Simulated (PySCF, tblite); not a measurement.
# C₁₁H₁₂Se: geometry, infrared bands, NMR shifts, spin-spin couplings and electronic excitations, part 3 of 3

tblite 0.8.0 and PySCF 2.14.0. Atoms count from 0.

### Step 7. Excited states and response: PBE0/def2-SVPD

The job: settings as JSON, then the geometry in Å.

```
{"job": {"kind": "uv", "xc": "PBE0", "basis": "def2-SVPD", "ip": false}, "charge": 0, "multiplicity": 1}
C      2.456847     0.464260    -0.541667
C      0.978312     0.654454    -0.356623
C      0.458755     1.944244    -0.321399
C     -0.909107     2.131227    -0.142440
Se    -1.818309     3.770985    -0.071142
C     -3.381005     2.781412     0.180963
C     -3.164542     1.442399     0.197357
C     -1.789438     1.038207     0.020010
C     -1.262039    -0.274765    -0.006954
C     -2.168750    -1.458738     0.183436
C      0.112105    -0.460365    -0.211043
C      0.685018    -1.850447    -0.253478
H      2.975782     1.432061    -0.571044
H      2.898851    -0.128982     0.275040
H      2.687403    -0.064797    -1.481384
H      1.128374     2.800328    -0.433617
H     -4.340410     3.285800     0.294480
H     -3.982876     0.733604     0.330900
H     -2.284286    -2.033995    -0.750669
H     -3.172338    -1.160719     0.508749
H     -1.772603    -2.152672     0.940377
H      0.997095    -2.189849     0.750402
H      1.572007    -1.907233    -0.898247
H     -0.039334    -2.584421    -0.630136
```

Level: TDDFT PBE0/def2-SVPD, vertical, gas phase, core orbitals frozen in the response.

The program printed:

```text
coarse grid: 93976 points
cycle   1  E = -2826.5355178168  dE =  9.686e-01  |g| = 4.547e-01  |ddm| = 2.269e+01
cycle   2  E = -2826.5150968237  dE =  2.042e-02  |g| = 5.265e-01  |ddm| = 5.761e+00
cycle   3  E = -2826.5882887803  dE = -7.319e-02  |g| = 1.143e-01  |ddm| = 2.918e+00
cycle   4  E = -2826.5918135253  dE = -3.525e-03  |g| = 4.765e-02  |ddm| = 6.397e-01
cycle   5  E = -2826.5923487507  dE = -5.352e-04  |g| = 1.542e-02  |ddm| = 2.040e-01
cycle   6  E = -2826.5924151727  dE = -6.642e-05  |g| = 4.631e-03  |ddm| = 6.925e-02
cycle   7  E = -2826.5924200467  dE = -4.874e-06  |g| = 1.053e-03  |ddm| = 2.032e-02
final grid: 200832 points
cycle   8  E = -2826.5925122262  dE =  4.715e-07  |g| = 1.900e-03  |ddm| = 4.631e-02
cycle   9  E = -2826.5925094562  dE =  2.770e-06  |g| = 3.654e-03  |ddm| = 2.003e-02
cycle  10  E = -2826.5925132096  dE = -3.753e-06  |g| = 2.546e-04  |ddm| = 1.424e-02
cycle  11  E = -2826.5925132254  dE = -1.574e-08  |g| = 2.987e-05  |ddm| = 1.481e-03
cycle  12  E = -2826.5925132256  dE = -1.910e-10  |g| = 1.707e-05  |ddm| = 2.078e-04
converged SCF energy = -2826.5925132256

Static polarisability (au): isotropic 158.996, principal 93.171 167.406 216.410

Singlet excitations
state   eV       nm        f      main configurations
  1   4.4074    281.3   0.08904   H->L 0.75, H-1->L+1 0.11
  2   4.6041    269.3   0.00006   H->L+2 0.95
  3   4.7538    260.8   0.01897   H->L+1 0.56, H-1->L 0.29, H->L 0.12
  4   5.2450    236.4   0.02373   H-1->L+2 0.89
  5   5.2518    236.1   0.24967   H-1->L 0.51, H->L+1 0.28
  6   5.5372    223.9   0.32594   H-1->L+1 0.67
  7   5.6743    218.5   0.00107   H->L+3 0.87
  8   5.8985    210.2   0.01219   H->L+4 0.90
  9   5.9730    207.6   0.02505   H-2->L 0.60, H->L+6 0.22, H->L+5 0.09
 10   6.0870    203.7   0.00364   H->L+5 0.75, H->L+6 0.12

Triplet excitations (Tamm-Dancoff, eV): 3.2485 3.8611 3.9404 4.3233
```

It took 83 s on 2 threads of Intel Xeon 6975P-C, shared host; peak memory 2.5 GiB.

The orbitals next to the gap, with their largest atomic shares:

```tsv
orbital	eV	atoms
HOMO−3	-8.77	C5 17 %, C1 12 %, C6 12 %
HOMO−2	-7.63	Se4 21 %, C3 13 %, C8 13 %
HOMO−1	-6.45	C3 15 %, C10 14 %, C1 14 %
HOMO	-5.94	Se4 28 %, C6 12 %, C2 12 %
LUMO	-0.72	C5 22 %, C1 12 %, C6 12 %
LUMO+1	-0.18	C3 18 %, C10 16 %, C8 15 %
LUMO+2	-0.05	Se4 66 %, C3 10 %, C5 9 %
```

With each of the 10 states as a Gaussian band of 0.4 eV half-width at 1/e, the curve within the window shown has maxima at 229 nm (ε 22,000) L/(mol cm). Beyond the last state computed it falls off for lack of states. The curve at chosen wavelengths:

(nm, ε (L/mol/cm)): (194, 692), (199, 1773), (204, 3861), (210, 8199), (215, 13060), (220, 17827), (225, 20998), (231, 21469), (236, 19274), (241, 15706), (246, 11874), (252, 8084), (257, 6021), (262, 4901), (267, 4444), (273, 4305), (278, 4221), (283, 4007), (288, 3627), (294, 3004), (299, 2426), (304, 1867), (309, 1375), (315, 903), (320, 611), (325, 401)

Ground-state properties from the same run:

```tsv
property	computed
dipole moment (D)	1.36
polarisability (Å³)	23.56
HOMO–LUMO gap (eV)	5.22
−ε(HOMO) (eV)	5.94
```

### Step 8. Shielding tensors: wB97X-D/pcSseg-1

The job, as its differences from that of step 7:

```diff
@@ -1,2 +1,2 @@
-{"job": {"kind": "uv", "xc": "PBE0", "basis": "def2-SVPD", "ip": false}, "charge": 0, "multiplicity": 1}
+{"job": {"kind": "nmr", "xc": "wB97X-D", "basis": "pcSseg-1", "pop": false}, "charge": 0, "multiplicity": 1}
 C      2.456847     0.464260    -0.541667
```

Level: GIAO wB97X-D/pcSseg-1 NMR shielding, non-relativistic, gas phase.

The program printed:

```text
coarse grid: 93976 points
cycle   1  E = -2827.5111168406  dE =  1.502e+00  |g| = 7.260e-01  |ddm| = 5.387e+00
cycle   2  E = -2827.5412670929  dE = -3.015e-02  |g| = 4.211e-01  |ddm| = 8.868e-01
cycle   3  E = -2827.5574469365  dE = -1.618e-02  |g| = 1.017e-01  |ddm| = 3.695e-01
cycle   4  E = -2827.5591320991  dE = -1.685e-03  |g| = 2.992e-02  |ddm| = 1.566e-01
cycle   5  E = -2827.5593637465  dE = -2.316e-04  |g| = 8.925e-03  |ddm| = 4.573e-02
cycle   6  E = -2827.5593850981  dE = -2.135e-05  |g| = 2.441e-03  |ddm| = 1.700e-02
cycle   7  E = -2827.5593871022  dE = -2.004e-06  |g| = 8.766e-04  |ddm| = 4.568e-03
final grid: 200832 points
cycle   8  E = -2827.5586704486  dE = -3.648e-06  |g| = 1.235e-03  |ddm| = 8.193e-03
cycle   9  E = -2827.5586705065  dE = -5.791e-08  |g| = 1.258e-03  |ddm| = 2.697e-03
cycle  10  E = -2827.5586708903  dE = -3.838e-07  |g| = 1.637e-04  |ddm| = 1.373e-03
cycle  11  E = -2827.5586709002  dE = -9.885e-09  |g| = 9.201e-05  |ddm| = 3.485e-04
cycle  12  E = -2827.5586709039  dE = -3.716e-09  |g| = 3.254e-05  |ddm| = 1.737e-04
cycle  13  E = -2827.5586709045  dE = -5.275e-10  |g| = 1.129e-05  |ddm| = 7.491e-05
converged SCF energy = -2827.5586709045

GIAO shielding tensors (ppm)
atom      isotropic    diamagn.    paramagn.     s11        s22        s33       span
  0 C      160.924     246.512     -85.588    144.350    158.206    180.216     35.866
  1 C       45.165     262.161    -216.996    -56.382     24.957    166.920    223.302
  2 C       54.879     252.937    -198.059    -46.297     59.748    151.185    197.481
  3 C       33.079     260.721    -227.641    -33.462     -4.229    136.929    170.391
  4 Se    1234.107    2996.137   -1762.029    851.077   1270.315   1580.930    729.854
  5 C       44.878     263.636    -218.757    -54.465     48.595    140.505    194.969
  6 C       53.699     245.854    -192.155    -38.647     59.019    140.724    179.371
  7 C       41.208     251.229    -210.022    -40.466     20.698    143.391    183.858
  8 C       46.332     260.513    -214.180    -48.079     22.948    164.128    212.207
  9 C      165.561     246.676     -81.115    158.370    159.788    178.527     20.157
 10 C       47.117     261.435    -214.318    -52.005     27.452    165.905    217.910
 11 C      167.543     247.091     -79.549    161.043    162.841    178.744     17.700
 12 H       29.222      29.456      -0.234     23.408     29.308     34.949     11.541
 13 H       28.992      30.016      -1.024     23.782     28.404     34.789     11.008
 14 H       28.826      29.403      -0.577     23.925     27.825     34.728     10.804
 15 H       23.737      32.982      -9.246     17.482     23.300     30.428     12.946
 16 H       23.943      29.368      -5.424     20.367     24.034     27.429      7.063
 17 H       23.898      30.508      -6.609     18.422     23.940     29.333     10.912
 18 H       28.871      29.132      -0.262     23.872     27.429     35.310     11.438
 19 H       28.524      30.828      -2.304     21.136     29.956     34.480     13.344
 20 H       28.989      30.300      -1.310     23.080     29.068     34.820     11.741
 21 H       29.203      30.094      -0.891     25.034     26.588     35.986     10.952
 22 H       29.079      30.968      -1.889     22.703     30.122     34.411     11.709
 23 H       29.040      31.015      -1.975     22.557     30.371     34.192     11.635
```

It took 53 s on 2 threads of Intel Xeon 6975P-C, shared host; peak memory 2.4 GiB.

Key values: δ C3 151.5, C7 143.3, C5 139.7, C1 139.4, H15 7.64, H17 7.48 ppm.

### Step 9. Run by run: NMR shifts

Shifts (ppm) of some atoms, chosen among heavy atoms and hydrogens apart, means over like atoms, with basis size and wall time:

```tsv
run	C5	C1	C8	C10	H17	H18	Se4	functions	time
PBE0/pcSseg-1	137.8	137.4	136.6	135.9	7.52	2.61	525	288	43 s
wB97X-D/pcSseg-1	139.7	139.4	138.2	137.4	7.48	2.59	529	288	53 s
```

### Step 10. Results

The summary covers parts 1 to 3.

| quantity | value |
| --- | --- |
| strongest single infrared mode (GFN2-xTB) | 1428 cm⁻¹, 63 km/mol |
| zero-point energy (GFN2-xTB) | 120.1 kcal/mol |
| point group | C1 |
| rotational constants (main isotopes) | 1.31, 0.48, 0.35 GHz |
| 13C shifts against TMS (PBE0/pcSseg-1) | 149.9, 142.1, 137.8, 137.4, 136.6, 135.9, 129.9, 128.6, 23.8, 19.2, 17.0 ppm |
| 1H shifts against TMS (PBE0/pcSseg-1, means over atoms taken as alike) | 7.65, 7.52, 7.42, 2.61, 2.39, 2.28 ppm |
| 77Se shifts against Me2Se (PBE0/pcSseg-1) | 525 ppm |
| largest coupling of the table (B3LYP/pcSseg-1+pcJ-1) | 1J(C,H) C5–H16, 195.8 Hz |
| lowest singlet (PBE0/def2-SVPD) | 4.41 eV (281 nm), f = 0.089 |
| brightest single state of those computed | state 6, 5.54 eV, f = 0.326 |
| lowest triplet | 3.25 eV |
| range of the shift of Se4 | 525 to 529 ppm |

What this shows: Relaxing lowered the energy by 0.639 eV in 58 steps; the close pair that moved most is C6–C7, from 1.347 to 1.433 Å (GFN2-xTB). The lowest mode is imaginary (44i cm⁻¹), so the xTB geometry is not a minimum: the zero-point energy counts the real modes alone, and all values at this geometry belong to a saddle point. The strongest single mode, at 1428 cm⁻¹, is spread over several atoms, C10, C8, C1 among them. Unscaled tight-binding wavenumbers are off by several per cent, some by more. Its intensities can rank the bands wrongly. The start of the PBE0/def2-SVP relaxation was shaken at random by about 0.01 Å, so part of the energy gained, and of the first lengths quoted, undoes that. Relaxing lowered the energy by 0.229 eV in 6 steps; the close pair that moved most is C2–C3, from 1.332 to 1.392 Å (PBE0/def2-SVP). At PBE0/pcSseg-1: The largest span, 652 ppm, is at Se4, where the paramagnetic term is -1751 ppm. NICS(1)zz of -26 ppm above the planar ring from C1 marks a diatropic (aromatic) ring current. Of the pairs tabulated at B3LYP/pcSseg-1+pcJ-1, C5–H16 couples most strongly (195.8 Hz; Fermi contact 194.7 Hz). The first singlet state (HOMO→LUMO 0.75, HOMO−1→LUMO+1 0.11) lies at 4.41 eV and is bright; of the 10 states computed, the strongest absorption comes from state 6 at 5.54 eV. The lowest triplet lies 1.16 eV below the lowest singlet (triplets in Tamm-Dancoff, singlets in full TDDFT). In ppm, Se4 moves most: its shift spreads over 4 ppm, from 525 (PBE0/pcSseg-1) to 529 (wB97X-D/pcSseg-1). Spin-orbit coupling is left out, which matters for shieldings and couplings at and beside the heavy atoms. The conformer search found further structures of the same energy, which may be mirror or relabelled copies of this one.
